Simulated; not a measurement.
# C3H4F4O (2,2,3,3-tetrafluoro-1-propanol): wB97X/6-31G(d) (spherical functions)

What is the vertical singlet–triplet gap of C3H4F4O (2,2,3,3-tetrafluoro-1-propanol) at wB97X/6-31G* (spherical functions)? 

Program for the calculation: unnamed code.

57 further runs of the same task are left out: 1 that didn't finish, 56 set aside as unsound or not needed. Runs told in other sessions of the task aren't counted.

### Step 1. The system as given

C3H4F4O: 12 atoms, total charge 0, spin state singlet. SMILES: `OCC(F)(F)C(F)F`. The shape is that of a PBE0-D4/def2-TZVP optimisation. This is one conformer, not always the lowest.

Bond lengths: O1–C2 1.401 Å, C2–C3 1.515 Å, C3–F4 1.348 Å, C3–F5 1.362 Å, C3–C6 1.530 Å, C6–F7 1.351 Å, C6–F8 1.345 Å, O1–H9 0.962 Å, C2–H10 1.097 Å, C2–H11 1.090 Å, C6–H12 1.093 Å. Some angles: O1–C2–C3 111.4°, C2–C3–F4 109.5°, C2–C3–F5 109.0°, C2–C3–C6 113.9°, F4–C3–F5 107.7°, F4–C3–C6 109.5°, F5–C3–C6 107.0°, C3–C6–F7 108.8°, C3–C6–F8 109.8°, F7–C6–F8 108.4°.

### Step 2. The energy at wB97X/6-31G(d) (spherical functions)

Contents of input.yaml:

```yaml
crystal:
  periodic: [false, false, false]
  atoms:
    - {symbol: O, position_ang: [0.219400, 1.742740, -0.684260]}
    - {symbol: C, position_ang: [0.950080, 0.567630, -0.464620]}
    - {symbol: C, position_ang: [0.229850, -0.361420, 0.491610]}
    - {symbol: F, position_ang: [0.994010, -1.447260, 0.725190]}
    - {symbol: F, position_ang: [0.046940, 0.280610, 1.679320]}
    - {symbol: C, position_ang: [-1.151250, -0.804240, 0.004940]}
    - {symbol: F, position_ang: [-1.008330, -1.466360, -1.163620]}
    - {symbol: F, position_ang: [-1.702680, -1.640700, 0.901800]}
    - {symbol: H, position_ang: [0.219230, 2.257150, 0.128140]}
    - {symbol: H, position_ang: [1.946670, 0.753620, -0.046450]}
    - {symbol: H, position_ang: [1.066080, 0.063840, -1.424720]}
    - {symbol: H, position_ang: [-1.810000, 0.054390, -0.147350]}
basis:
  gaussian: {orbitals: 6-31G_st_-spherical.json}
total_charge: 0
accuracy: high
output: {orbitals: {seedname: orbitals}}
hamiltonian: {xc: {name: wB97X}}
```

The basis set 6-31G* is read from a file made from the Basis Set Exchange's data (not shown).

On the command line:

```sh
$ dft run input.yaml --threads 1 --pin off --max-ram 3480MiB --events-out events.jsonl --progress --plain --runs-dir runs
```

The log of the run:

```text
Warning: RAYON_NUM_THREADS=1 ignored (pool sized by the plan → 1); use --threads N
Functional definition: wB97X
  name "wB97X"
  parameter omega = 0.3/bohr
  parameter cx = 0.157706
  parameter cx1 = 0.726479
  parameter cx2 = 1.04760
  parameter cx3 = -5.70635
  parameter cx4 = 13.2794
  parameter css1 = -4.33879
  parameter css2 = 18.2308
  parameter css3 = -31.7430
  parameter css4 = 17.2901
  parameter cos1 = 2.37031
  parameter cos2 = -11.3995
  parameter cos3 = 6.58405
  parameter cos4 = -3.78132
  exchange = spin_sum(e_x_unif_sr(omega)*poly(b97_u_x, 1 - cx, cx1, cx2, cx3, cx4)) + cx*exact_x_sr(omega)
      + exact_x_lr(omega)
  correlation = spin_sum(e_c_pw_same_spin*poly(b97_u_same, 1, css1, css2, css3, css4))
      + integral(e_c_pw_opposite_spin*poly(b97_u_opposite, 1, cos1, cos2, cos3, cos4))
2883 factors; integrals over basis functions are off by at most 5.0e-9 eV
423 factors; integrals over basis functions are off by at most 1.5e-9 eV
mean field evaluation 1: about -16081.1551 eV, gradient 5.5e1 eV
mean field evaluation 2: about -16081.3070 eV, gradient 5.7e1 eV
mean field evaluation 4: about -16086.0979 eV, gradient 1.3e0 eV
mean field evaluation 8: about -16086.3501 eV, gradient 1.5e-1 eV
mean field evaluation 16: about -16086.3501 eV, gradient 3.4e-5 eV
mean field -16086.35010431 eV, -591.1624626136 hartree, gradient 8.5e-8 eV, S^2 0.000000; 0 other end points of the search recorded, 0 dependent functions left out
reference -16086.35010254 eV, -591.1624625486 hartree; 33, 33 occupied and 87, 87 virtual orbitals, 2883 factors
Total energy: -16086.35010254 eV, -591.1624625486 hartree
```

It took 58 s on 1 thread of Arm Neoverse V1, shared host; peak memory 0.86 GiB.

### Step 3. The triplet at the same level

Contents of molecule.yaml:

```yaml
crystal:
  periodic: [false, false, false]
  atoms:
    - {symbol: O, position_ang: [0.219400, 1.742740, -0.684260]}
    - {symbol: C, position_ang: [0.950080, 0.567630, -0.464620]}
    - {symbol: C, position_ang: [0.229850, -0.361420, 0.491610]}
    - {symbol: F, position_ang: [0.994010, -1.447260, 0.725190]}
    - {symbol: F, position_ang: [0.046940, 0.280610, 1.679320]}
    - {symbol: C, position_ang: [-1.151250, -0.804240, 0.004940]}
    - {symbol: F, position_ang: [-1.008330, -1.466360, -1.163620]}
    - {symbol: F, position_ang: [-1.702680, -1.640700, 0.901800]}
    - {symbol: H, position_ang: [0.219230, 2.257150, 0.128140]}
    - {symbol: H, position_ang: [1.946670, 0.753620, -0.046450]}
    - {symbol: H, position_ang: [1.066080, 0.063840, -1.424720]}
    - {symbol: H, position_ang: [-1.810000, 0.054390, -0.147350]}
basis:
  gaussian: {orbitals: 6-31G_st_-spherical.json}
magnetization: {spin_polarized: true, initial_magnetization: 2}
hamiltonian: {xc: {name: wB97X}}
accuracy: high
output: {orbitals: {seedname: orbitals}}
```

The basis set 6-31G* is read from a file made from the Basis Set Exchange's data (not shown).

On the command line:

```sh
$ dft run molecule.yaml --threads 1 --pin off --max-ram 3480MiB --events-out events.jsonl --progress --plain --runs-dir runs
```

The log of the run (excerpt; [...] marks lines left out):

```text
Warning: RAYON_NUM_THREADS=1 ignored (pool sized by the plan → 1); use --threads N
Functional definition: wB97X
  name "wB97X"
[...]
      + exact_x_lr(omega)
[...]
      + integral(e_c_pw_opposite_spin*poly(b97_u_opposite, 1, cos1, cos2, cos3, cos4))
2883 factors; integrals over basis functions are off by at most 5.0e-9 eV
423 factors; integrals over basis functions are off by at most 1.5e-9 eV
[...]
mean field -16077.98581171 eV, -590.8550805301 hartree, gradient 8.1e-8 eV, S^2 2.004692; 0 other end points of the search recorded, 0 dependent functions left out
reference -16077.98581044 eV, -590.8550804834 hartree; 34, 32 occupied and 86, 88 virtual orbitals, 2883 factors
Total energy: -16077.98581044 eV, -590.8550804834 hartree
```

It took 2.8 min on 1 thread of Arm Neoverse V1, shared host; peak memory 1.4 GiB.

### Step 4. Results

Level: wB97X/6-31G* (spherical functions).

| quantity | value |
| --- | --- |
| singlet: total energy | -591.16246 Eh |
| singlet: HOMO energy | -10.81 eV |
| singlet: LUMO energy | 4.31 eV |
| singlet: HOMO–LUMO gap | 15.13 eV |
| triplet: total energy | -590.85508 Eh |
| triplet: HOMO energy (highest over α and β) | -2.92 eV |
| triplet: ⟨S²⟩ | 2.005 |
| vertical energy of the triplet above the singlet | 8.364 eV |

In words: At this shape the triplet lies 8.36 eV (807 kJ/mol) above the singlet.
